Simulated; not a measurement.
C2H4ClSb, SMILES [Cl][Sb]1[CH2][CH2]1: vertical spin-state energies, run with the DFT code, driven from Python.

The script, `spin_c2h4clsb.py`:
```python
'''Gap between spin states of C2H4ClSb at one geometry.'''

from dataclasses import dataclass

import dft as az


@dataclass
class Options:
    basis_set: str = 'def2-SVP'
    functional: str = 'b3lyp'


cfg = Options()

geometry_ang = [
    ('Cl', [-1.1522, -0.861, 2.3591]),
    ('Sb', [0.9391, -0.7078, 1.2616]),
    ('C', [0.2029, 0.8272, -0.1399]),
    ('C', [0.0866, -0.5175, -0.7094]),
    ('H', [1.0322, 1.3947, -0.6629]),
    ('H', [-0.6997, 1.3626, 0.1668]),
    ('H', [0.7016, -0.751, -1.5641]),
    ('H', [-1.0184, -0.8043, -0.767]),
]
system = az.Crystal.molecule()
for symbol, xyz in geometry_ang:
    system = system.atom(symbol, xyz)

calculation = system.calculation()
calculation = calculation.basis(gaussian=cfg.basis_set).functional(cfg.functional)
found = {}
for unpaired in [0, 2]:
    summary = calculation.spin('collinear', total=unpaired).run(threads=1, backend='cpu').report
    s = unpaired / 2
    found[unpaired] = summary['free_energy_ev']
    print(f'2S+1 = {unpaired + 1}: E = {found[unpaired]:.5f} eV, <S^2> = {abs(summary["mean_field"]["state"]["spin_squared"]):.3f} (pure state {s * (s + 1):.2f})')
lowest = min(found, key=found.get)
for unpaired, e in found.items():
    print(f'multiplicity {unpaired + 1}: {23.060548 * (e - found[lowest]):.1f} kcal/mol above the lowest')
```

Which spin state is lowest at this geometry, and how far above lie the others?

In order: multiplicity 1 (+0.00 eV) and multiplicity 3 (+3.47 eV), all at the one geometry.

What the script printed:

```console
$ python spin_c2h4clsb.py
2S+1 = 1: E = -21196.50638 eV, <S^2> = 0.000 (pure state 0.00)
2S+1 = 3: E = -21193.03544 eV, <S^2> = 2.005 (pure state 2.00)
multiplicity 1: 0.0 kcal/mol above the lowest
multiplicity 3: 80.0 kcal/mol above the lowest
```

Notes:
- Total energies depend on the basis set; only differences at equal settings carry meaning.
- The geometry is a force-field or estimated start, not a minimum of this method, and the basis set is short of its limit. All parts are taken at fixed geometry, without zero-point energy.
- def2 sets replace the cores of elements past krypton by effective core potentials.
- b3lyp holds the VWN-RPA fit, as in Gaussian; the form of ORCA and Turbomole is b3lyp5.
- Spin-orbit coupling, which mixes and shifts the spin states of heavy atoms, is left out.
- Hardware and time: 22 s on 1 thread of Arm Neoverse V1, with other jobs on the host, peak memory 0.33 GiB.

(Lines on the test bed's own set-up are left out of the output.)
